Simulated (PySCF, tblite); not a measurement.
# C₂₀H₁₂: electronic excitations, NMR shifts

Wanted: electronic excitations, NMR shifts for C₂₀H₁₂ (`C1=Cc2cc3c(cc2=C1)-c1c(ccc2ccccc12)C=3`).

Programs: tblite 0.8.0 and PySCF 2.14.0, with routines of our own; each step states its level. All values are computed. Atoms count from 0.

## 1. The system as given

32 atoms, charge 0, multiplicity 1; geometry from: force field, distance geometry or constructed start.

## 2. Geometry optimisation with GFN2-xTB

Job settings and geometry (Å):

```
{"job": {"kind": "relax", "xc": "GFN2-xTB", "basis": "xTB"}, "charge": 0, "multiplicity": 1}
C      4.948000     1.217100    -1.124100
C      4.932200     0.143100    -0.325100
C      3.555700    -0.139000    -0.037700
C      2.976500    -1.090400     0.699500
C      1.524600    -1.086300     0.778300
C      0.676800    -0.088100     0.073100
C      1.275000     0.868900    -0.670600
C      2.725300     0.856100    -0.731700
C      3.580000     1.659400    -1.380900
C     -0.731000    -0.394500     0.379600
C     -0.651400    -1.530300     1.218200
C     -1.783300    -2.137700     1.731900
C     -3.025400    -1.597500     1.401500
C     -3.133500    -0.468000     0.556900
C     -4.409700     0.045100     0.248300
C     -4.558600     1.155200    -0.568700
C     -3.432900     1.780600    -1.098400
C     -2.160000     1.285900    -0.802500
C     -1.975400     0.163300     0.032100
C      0.741500    -1.933800     1.452200
H      5.815000     1.707200    -1.528200
H      5.783700    -0.409500     0.048100
H      3.550700    -1.841600     1.242500
H      0.743000     1.629600    -1.212700
H      3.325200     2.511000    -1.997700
H     -1.717900    -3.006300     2.379200
H     -3.916200    -2.069700     1.796100
H     -5.302300    -0.433100     0.649500
H     -5.548500     1.533300    -0.806800
H     -3.542300     2.648900    -1.738500
H     -1.310400     1.810100    -1.234800
H      1.036400    -2.770300     2.058000
```

Run with:

```bash
> OMP_NUM_THREADS=1 python large_run.py task.json out
```

This one command runs all jobs of the session in turn.

Standard output:

```text
step      E/eV     max force
  0   -1330.26174    1.783
  1   -1330.42559    0.856
  2   -1330.46769    0.351
  3   -1330.49490    0.345
  4   -1330.51594    0.292
  5   -1330.52882    0.249
  6   -1330.53772    0.212
  7   -1330.54453    0.182
  8   -1330.55034    0.176
  9   -1330.55410    0.123
 10   -1330.55629    0.080
 11   -1330.55783    0.080
 12   -1330.55911    0.081
 13   -1330.56018    0.062
 14   -1330.56111    0.080
 15   -1330.56204    0.076
 16   -1330.56305    0.074
 17   -1330.56405    0.064
 18   -1330.56510    0.069
 19   -1330.56634    0.080
 20   -1330.56779    0.089
 21   -1330.56908    0.079
 22   -1330.56995    0.064
 23   -1330.57053    0.055
 24   -1330.57101    0.042
 25   -1330.57145    0.038
 26   -1330.57181    0.041
 27   -1330.57213    0.045
 28   -1330.57247    0.038
 29   -1330.57283    0.041
 30   -1330.57320    0.038
 31   -1330.57353    0.036
 32   -1330.57383    0.028
 33   -1330.57406    0.030
 34   -1330.57419    0.021
 35   -1330.57425    0.013
```

The steps of the relaxation:

```tsv
step	energy from step 0 (eV)	largest force (eV/Å)
0	0.0000	1.7837
1	-0.1639	0.8564
2	-0.2060	0.3503
3	-0.2332	0.3455
4	-0.2542	0.2916
5	-0.2671	0.2494
6	-0.2760	0.2116
7	-0.2828	0.1824
8	-0.2886	0.1758
10	-0.2946	0.0796
12	-0.2974	0.0808
14	-0.2994	0.0799
16	-0.3013	0.0737
18	-0.3034	0.0686
20	-0.3061	0.0890
22	-0.3082	0.0640
24	-0.3093	0.0418
26	-0.3101	0.0410
28	-0.3107	0.0374
31	-0.3118	0.0362
32	-0.3121	0.0281
33	-0.3123	0.0305
34	-0.3125	0.0210
35	-0.3125	0.0128
```

Distances of close pairs at the start and the end, largest changes first:

```tsv
bond	before (Å)	after (Å)	change (Å)
C10–C19	1.469	1.423	-0.046
C4–C19	1.336	1.381	+0.045
C7–C8	1.341	1.384	+0.044
C6–C7	1.452	1.412	-0.040
C3–C4	1.454	1.415	-0.039
C4–C5	1.487	1.452	-0.036
C0–C8	1.460	1.425	-0.035
C11–C12	1.394	1.364	-0.030
```

The final coordinates are the input of the step that follows.

## 3. Infrared spectrum with GFN2-xTB

Job settings and geometry (Å):

```
{"job": {"kind": "ir", "xc": "GFN2-xTB", "basis": "xTB"}, "charge": 0, "multiplicity": 1}
C      4.896992     1.286698    -1.170613
C      4.878660     0.194370    -0.354276
C      3.502300    -0.112255    -0.053687
C      2.920368    -1.084788     0.701743
C      1.507737    -1.099199     0.786687
C      0.687407    -0.118628     0.098597
C      1.285302     0.851697    -0.656795
C      2.694164     0.870164    -0.744456
C      3.560232     1.713247    -1.419043
C     -0.696703    -0.444746     0.414797
C     -0.668973    -1.577872     1.258920
C     -1.844482    -2.161929     1.756188
C     -3.045800    -1.615688     1.411921
C     -3.122737    -0.480634     0.569744
C     -4.375525     0.065085     0.229175
C     -4.475687     1.160983    -0.582250
C     -3.315217     1.759676    -1.090108
C     -2.082552     1.256295    -0.780417
C     -1.936029     0.127061     0.053857
C      0.682521    -1.965429     1.476551
H      5.770253     1.766421    -1.574017
H      5.725033    -0.356263     0.013133
H      3.497688    -1.832122     1.228697
H      0.733809     1.608657    -1.192496
H      3.284491     2.553031    -2.031780
H     -1.783638    -3.028332     2.398859
H     -3.968399    -2.042580     1.778337
H     -5.265131    -0.403448     0.626007
H     -5.442901     1.569227    -0.835200
H     -3.401333     2.625111    -1.730485
H     -1.205851     1.733428    -1.182548
H      0.994871    -2.798276     2.081438
```

Standard output:

```text
mode    cm-1     km/mol
  1      27.7      0.01
  2      58.0      0.15
  3     106.7      0.18
  4     131.2      0.69
  5     149.8      0.99
  6     195.7      0.25
  7     235.6      0.20
  8     276.5      0.39
  9     297.7      0.65
 10     321.5      0.24
 11     352.5      2.50
 12     378.7      4.24
 13     385.3      0.10
 14     392.1      0.22
 15     447.1      5.07
 16     485.3      0.05
 17     501.8      0.27
 18     513.4      0.40
 19     515.1      3.22
 20     537.2      0.49
 21     596.0      0.12
 22     616.6      0.20
 23     623.5      0.20
 24     661.1      1.87
 25     688.1      5.88
 26     700.1      0.05
 27     726.4      2.22
 28     732.1      0.67
 29     752.9     11.31
 30     753.6      8.74
 31     772.1     14.12
 32     790.5      0.11
 33     798.8      2.10
 34     812.0      2.21
 35     829.1      0.45
 36     831.8     17.36
 37     846.8      8.52
 38     853.2      4.35
 39     863.4      1.31
 40     866.5      0.23
 41     870.2      9.65
 42     906.4      1.06
 43     911.6      0.66
 44     919.7      5.81
 45     923.8      0.15
 46    1026.6      4.44
 47    1037.5      0.42
 48    1083.6      0.79
 49    1084.7      6.23
 50    1095.8     17.52
 51    1103.4     15.74
 52    1148.4      0.44
 53    1160.8      0.12
 54    1171.8      2.94
 55    1180.5      8.51
 56    1203.6      0.27
 57    1208.1      2.93
 58    1228.1      4.38
 59    1230.1      0.98
 60    1253.1      4.74
 61    1270.0     11.56
 62    1327.2      9.19
 63    1339.4      6.21
 64    1347.1     19.91
 65    1353.2      3.27
 66    1369.2      1.58
 67    1394.5      3.11
 68    1413.8      7.49
 69    1440.7      5.97
 70    1453.9     11.87
 71    1516.5    130.71
 72    1528.3     41.98
 73    1545.8     72.92
 74    1554.4    105.66
 75    1567.2    280.43
 76    1576.5     19.82
 77    1596.3     86.13
 78    1606.5      7.88
 79    3064.7     34.29
 80    3068.7      5.68
 81    3071.7     15.27
 82    3079.3     21.96
 83    3083.1    111.55
 84    3088.6     36.20
 85    3091.4     94.36
 86    3125.1     14.61
 87    3126.5     27.97
 88    3132.5     43.13
 89    3136.5     11.75
 90    3144.6    114.91
```

Which atoms move in the most intense modes:

```tsv
cm⁻¹	km/mol	atoms
1516	130.7	C18 12 %, C4 10 %
1546	72.9	C10 18 %, C16 14 %
1554	105.7	C7 35 %, C8 16 %, C0 13 %
1567	280.4	C5 44 %, C6 28 %
1596	86.1	C2 48 %, C3 28 %
3083	111.5	H25 46 %, H26 42 %
3091	94.4	H28 51 %, H29 25 %
3145	114.9	H21 44 %, H20 42 %
```

## 4. Electronic excitations: TDA PBE/6-31G*

Settings changed since step 3:

```diff
@@ -1,2 +1,2 @@
-{"job": {"kind": "ir", "xc": "GFN2-xTB", "basis": "xTB"}, "charge": 0, "multiplicity": 1}
+{"job": {"kind": "uv", "basis": "6-31G*", "grid": 1, "kgrid": 0, "vcut": 1.5, "nstates": 8, "ntriplets": 3, "tda": true, "delta": ["ip_vertical", "ea_vertical", "triplet_vertical"], "pop": true, "xc": "PBE"}, "charge": 0, "multiplicity": 1}
 C      4.896992     1.286698    -1.170613
```

Method: TDA PBE/6-31G*, vertical, gas phase, core orbitals frozen in the response, virtual orbitals cut by energy.

Standard output:

```text
start: PBE on a coarse grid of 27545 points
cycle   1  E = -768.3910755073  dE =  3.557e+00  |g| = 7.663e-01  |ddm| = 7.368e+00
cycle   2  E = -768.1872124607  dE =  2.039e-01  |g| = 1.121e+00  |ddm| = 2.695e+00
cycle   3  E = -768.3091164214  dE = -1.219e-01  |g| = 8.036e-01  |ddm| = 2.332e+00
cycle   4  E = -768.5568982510  dE = -2.478e-01  |g| = 1.886e-01  |ddm| = 1.190e+00
cycle   5  E = -768.5666600986  dE = -9.762e-03  |g| = 7.273e-02  |ddm| = 3.232e-01
cycle   6  E = -768.5677974149  dE = -1.137e-03  |g| = 3.643e-02  |ddm| = 1.100e-01
cycle   7  E = -768.5681379144  dE = -3.405e-04  |g| = 1.267e-02  |ddm| = 5.578e-02
cycle   8  E = -768.5681762121  dE = -3.830e-05  |g| = 3.765e-03  |ddm| = 1.854e-02
final grid: 121881 points
cycle   9  E = -768.3369394651  dE = -6.835e-05  |g| = 1.875e-02  |ddm| = 1.003e-01
cycle  10  E = -768.3366102786  dE =  3.292e-04  |g| = 3.520e-02  |ddm| = 7.319e-02
cycle  11  E = -768.3366970034  dE = -8.672e-05  |g| = 2.954e-02  |ddm| = 7.873e-02
cycle  12  E = -768.3370229506  dE = -3.259e-04  |g| = 8.176e-03  |ddm| = 4.380e-02
cycle  13  E = -768.3370435212  dE = -2.057e-05  |g| = 1.352e-03  |ddm| = 1.124e-02
cycle  14  E = -768.3370456010  dE = -2.080e-06  |g| = 4.506e-04  |ddm| = 2.130e-03
cycle  15  E = -768.3370445235  dE =  1.077e-06  |g| = 1.531e-04  |ddm| = 7.038e-04
cycle  16  E = -768.3370450770  dE = -5.535e-07  |g| = 3.405e-05  |ddm| = 2.281e-04
converged SCF energy = -768.3370450770
Vertical ionisation energy (delta-SCF) = 6.4423 eV   <S^2> = 0.755
Vertical electron affinity (delta-SCF) = 1.4431 eV   <S^2> = 0.757
Vertical lowest triplet (delta-SCF) = 0.9715 eV   <S^2> = 2.010

Static polarisability (au): isotropic 265.083, principal 60.886 250.219 484.146

Singlet excitations
state   eV       nm        f      main configurations
  1   1.2686    977.3   0.00175   H->L 0.95
  2   2.4171    512.9   0.03606   H-2->L 0.82, H-1->L 0.11
  3   2.5234    491.3   0.17375   H-1->L 0.47, H->L+1 0.29, H-3->L 0.10
  4   3.2711    379.0   0.07332   H-1->L+1 0.73, H->L+1 0.09
  5   3.3560    369.4   0.07816   H-3->L 0.66, H->L+1 0.14
  6   3.5398    350.3   0.13445   H-4->L 0.72
  7   3.6725    337.6   0.21117   H->L+2 0.36, H->L+3 0.15, H->L+1 0.12
  8   4.0528    305.9   0.00000   H-6->L 1.00

Triplet excitations (Tamm-Dancoff, eV): 0.9354 1.1342 2.1155
```

Wall time 59 s (1 thread of Intel Xeon 6975P-C, shared host); peak memory 0.61 GiB.

Frontier orbitals and where they lie:

```tsv
orbital	eV	atoms
HOMO−4	-6.68	C6 16 %, C17 10 %, C0 9 %
HOMO−3	-6.32	C18 17 %, C15 17 %, C3 12 %
HOMO−2	-5.65	C11 17 %, C14 13 %, C16 12 %
HOMO−1	-4.83	C8 17 %, C19 12 %, C1 12 %
HOMO	-4.49	C5 13 %, C0 12 %, C7 12 %
LUMO	-3.41	C19 19 %, C8 17 %, C1 13 %
LUMO+1	-1.69	C12 13 %, C11 12 %, C14 10 %
LUMO+2	-0.74	C14 16 %, C17 16 %, C6 14 %
LUMO+3	-0.66	C18 15 %, C15 15 %, C10 12 %
```

With each of the 8 states as a Gaussian band of 0.4 eV half-width at 1/e, the curve within the window shown has maxima at 492 nm (ε 8,500), 350 nm (ε 18,000) L/(mol cm). Beyond the last state computed it falls off for lack of states. The curve at chosen wavelengths:

(nm, ε (L/mol/cm)): (285, 570), (334, 15257), (382, 12127), (431, 6000), (479, 8328), (528, 7255), (577, 3870), (625, 1599), (674, 571), (722, 210), (771, 97), (820, 69), (868, 68), (917, 70), (965, 72), (1014, 70), (1063, 67), (1111, 61), (1160, 55), (1208, 49), (1257, 43), (1306, 37), (1354, 33), (1403, 28), (1451, 24), (1500, 21)

Ground-state properties from the same run:

```tsv
property	computed
dipole moment (D)	0.31
polarisability (Å³)	39.28
HOMO–LUMO gap (eV)	1.08
−ε(HOMO) (eV)	4.49
```

## 5. NMR shifts: GIAO KT3/pcSseg-1

Settings changed since step 4:

```diff
@@ -1,2 +1,2 @@
-{"job": {"kind": "uv", "basis": "6-31G*", "grid": 1, "kgrid": 0, "vcut": 1.5, "nstates": 8, "ntriplets": 3, "tda": true, "delta": ["ip_vertical", "ea_vertical", "triplet_vertical"], "pop": true, "xc": "PBE"}, "charge": 0, "multiplicity": 1}
+{"job": {"kind": "nmr", "basis": "pcSseg-1", "pop": false, "xc": "KT3"}, "charge": 0, "multiplicity": 1}
 C      4.896992     1.286698    -1.170613
```

Level: GIAO KT3/pcSseg-1 NMR shielding, non-relativistic, gas phase.

Standard output:

```text
start: PBE on a coarse grid of 27545 points
cycle   1  E = -767.9400113522  dE =  3.537e+00  |g| = 7.493e-01  |ddm| = 7.011e+00
cycle   2  E = -767.7406675945  dE =  1.993e-01  |g| = 1.116e+00  |ddm| = 2.669e+00
cycle   3  E = -767.8953701994  dE = -1.547e-01  |g| = 7.328e-01  |ddm| = 2.056e+00
cycle   4  E = -768.0935316339  dE = -1.982e-01  |g| = 1.930e-01  |ddm| = 1.019e+00
cycle   5  E = -768.1047326330  dE = -1.120e-02  |g| = 6.233e-02  |ddm| = 2.952e-01
cycle   6  E = -768.1055464429  dE = -8.138e-04  |g| = 3.016e-02  |ddm| = 8.525e-02
cycle   7  E = -768.1057458789  dE = -1.994e-04  |g| = 1.424e-02  |ddm| = 4.406e-02
cycle   8  E = -768.1058005738  dE = -5.469e-05  |g| = 3.252e-03  |ddm| = 1.841e-02
final grid: 258975 points
cycle   9  E = -782.0828081902  dE = -4.628e-02  |g| = 2.335e-02  |ddm| = 1.559e+00
cycle  10  E = -782.0826906788  dE =  1.175e-04  |g| = 2.926e-02  |ddm| = 8.450e-02
cycle  11  E = -782.0826324260  dE =  5.825e-05  |g| = 2.865e-02  |ddm| = 7.201e-02
cycle  12  E = -782.0827770982  dE = -1.447e-04  |g| = 2.223e-02  |ddm| = 5.607e-02
cycle  13  E = -782.0829558104  dE = -1.787e-04  |g| = 3.295e-03  |ddm| = 2.721e-02
cycle  14  E = -782.0829606365  dE = -4.826e-06  |g| = 9.790e-04  |ddm| = 4.834e-03
cycle  15  E = -782.0829611190  dE = -4.825e-07  |g| = 3.985e-04  |ddm| = 1.583e-03
cycle  16  E = -782.0829604632  dE =  6.558e-07  |g| = 1.607e-04  |ddm| = 7.287e-04
cycle  17  E = -782.0829599543  dE =  5.089e-07  |g| = 5.761e-05  |ddm| = 3.224e-04
converged SCF energy = -782.0829599543

GIAO shielding tensors (ppm)
atom      isotropic    diamagn.    paramagn.     s11        s22        s33       span
  0 C       58.273     255.218    -196.945    -15.103     55.986    133.936    149.039
  1 C       53.748     241.745    -187.997    -26.728     55.394    132.578    159.306
  2 C       48.361     253.340    -204.979    -14.315     33.432    125.967    140.283
  3 C       57.692     242.649    -184.957    -14.279     38.052    149.304    163.583
  4 C       50.762     255.415    -204.652     -8.167     28.270    132.184    140.351
  5 C       55.473     250.039    -194.566     -3.629     50.142    119.906    123.535
  6 C       59.577     255.493    -195.916     -8.332     37.996    149.068    157.400
  7 C       53.511     251.639    -198.129     -5.655     32.497    133.692    139.347
  8 C       46.248     244.243    -197.995    -24.019     35.170    127.592    151.610
  9 C       50.510     242.908    -192.398     -9.718     22.315    138.933    148.651
 10 C       49.641     256.858    -207.217     -3.412     16.372    135.964    139.376
 11 C       67.335     245.335    -178.000    -20.944     58.530    164.419    185.362
 12 C       64.251     248.417    -184.167    -20.723     63.319    150.156    170.879
 13 C       55.339     250.818    -195.479     -8.557     -3.625    178.199    186.755
 14 C       60.987     241.195    -180.208    -29.423     56.603    155.781    185.204
 15 C       63.540     252.627    -189.086    -33.451     54.766    169.307    202.758
 16 C       64.188     249.327    -185.140    -33.547     56.697    169.414    202.961
 17 C       66.074     254.470    -188.396    -26.232     55.372    169.082    195.314
 18 C       62.124     247.908    -185.784     -2.470     14.914    173.928    176.397
 19 C       44.762     246.961    -202.200    -23.915     34.490    123.710    147.625
 20 H       26.805      28.696      -1.891     25.503     26.742     28.169      2.666
 21 H       26.553      30.283      -3.731     24.755     26.594     28.308      3.552
 22 H       26.236      32.784      -6.548     24.617     26.443     27.648      3.031
 23 H       25.647      38.442     -12.794     23.492     24.148     29.302      5.810
 24 H       26.331      33.356      -7.025     23.562     27.326     28.104      4.542
 25 H       25.310      31.747      -6.436     22.920     25.467     27.544      4.624
 26 H       25.224      31.648      -6.425     22.190     25.425     28.056      5.866
 27 H       24.722      30.231      -5.508     21.370     24.680     28.117      6.747
 28 H       24.793      27.150      -2.357     21.833     25.614     26.932      5.098
 29 H       24.814      31.520      -6.705     21.698     25.183     27.561      5.862
 30 H       24.348      39.081     -14.733     19.067     24.295     29.682     10.615
 31 H       25.966      35.519      -9.554     23.693     26.831     27.372      3.679
```

Run time: 31 s. Hardware: 1 thread of Intel Xeon 6975P-C, shared host; peak memory 0.64 GiB.

The references, computed at this level on geometries of the same kind, shield at (ppm): ¹H TMS 31.76, ¹³C TMS 184.7. Their shielding less the atom's gives the shift. The references are single molecules in the gas phase.

```tsv
atoms	environment	σ (ppm)	δ (ppm)
C19	carbon bonded to 2 C, H, in a 5-membered ring	44.8	140.0
C8	carbon bonded to 2 C, H, in a 5-membered ring	46.2	138.5
C2	substituted aromatic carbon	48.4	136.4
C10	substituted aromatic carbon	49.6	135.1
C9	substituted aromatic carbon	50.5	134.2
C4	substituted aromatic carbon	50.8	134.0
C7	substituted aromatic carbon	53.5	131.2
C1	alkene CH	53.7	131.0
C13	ring-fusion aromatic carbon	55.3	129.4
C5	substituted aromatic carbon	55.5	129.2
C3	aromatic CH	57.7	127.0
C0	alkene CH	58.3	126.4
C6	aromatic CH	59.6	125.1
C14	aromatic CH	61.0	123.7
C18	ring-fusion aromatic carbon	62.1	122.6
C15	aromatic CH	63.5	121.2
C16	aromatic CH	64.2	120.5
C12	aromatic CH	64.3	120.5
C17	aromatic CH	66.1	118.6
C11	aromatic CH	67.3	117.4
H30	hydrogen on an aromatic CH	24.35	7.41
H27	hydrogen on an aromatic CH	24.72	7.04
H28	hydrogen on an aromatic CH	24.79	6.97
H29	hydrogen on an aromatic CH	24.81	6.95
H26	hydrogen on an aromatic CH	25.22	6.54
H25	hydrogen on an aromatic CH	25.31	6.45
H23	hydrogen on an aromatic CH	25.65	6.11
H31	hydrogen on a carbon bonded to 2 C, in a 5-membered ring	25.97	5.79
H22	hydrogen on an aromatic CH	26.24	5.52
H24	hydrogen on a carbon bonded to 2 C, in a 5-membered ring	26.33	5.43
H21	hydrogen on an alkene CH	26.55	5.21
H20	hydrogen on an alkene CH	26.80	4.96
```

Ring of atoms C0, C1, C2, C7, C8: NICS(0) 18.3, NICS(1) 12.0, NICS(1)zz 43.0 ppm.

Ring of atoms C2, C3, C4, C5, C6, C7: NICS(0) 13.8, NICS(1) 8.6, NICS(1)zz 32.9 ppm.

Ring of atoms C4, C5, C9, C10, C19: NICS(0) 15.8, NICS(1) 9.7, NICS(1)zz 37.7 ppm.

## 6. Summary of results

```
                                 quantity                                                                                                          value
strongest single infrared mode (GFN2-xTB)                                                                                          1567 cm⁻¹, 280 km/mol
             zero-point energy (GFN2-xTB)                                                                                                 152.4 kcal/mol
              lowest singlet (PBE/6-31G*)                                                                                    1.27 eV (977 nm), f = 0.002
 brightest single state of those computed                                                                                    state 7, 3.67 eV, f = 0.211
                           lowest triplet                                                                                                        0.94 eV
        vertical electron affinity (ΔSCF)                                                                                                        1.44 eV
    ¹³C shifts against TMS (KT3/pcSseg-1)  140.0, 138.5, 136.4, 135.1, 134.2, 134.0, 131.2, 131.0, 129.4, 129.2, 127.0, 126.4, 125.1, 123.7 ppm and more
     ¹H shifts against TMS (KT3/pcSseg-1)                                     7.41, 7.04, 6.97, 6.95, 6.54, 6.45, 6.11, 5.79, 5.52, 5.43, 5.21, 4.96 ppm
```

In words: All 90 modes are real, so the xTB geometry is a minimum. The strongest single mode, at 1567 cm⁻¹, moves mainly C5 and C6. Unscaled tight-binding wavenumbers are off by several per cent, some by more. Its intensities can rank the bands wrongly. The first singlet state (HOMO→LUMO 0.95) lies at 1.27 eV and is weak; of the 8 states computed, the strongest absorption comes from state 7 at 3.67 eV. The lowest triplet lies 0.33 eV below the lowest singlet. NICS(1)zz of 43 ppm above the planar ring from C0 marks a paratropic (antiaromatic) ring current. NICS(1)zz of 33 ppm above the planar ring from C2 marks a paratropic (antiaromatic) ring current. NICS(1)zz of 38 ppm above the planar ring from C4 marks a paratropic (antiaromatic) ring current.
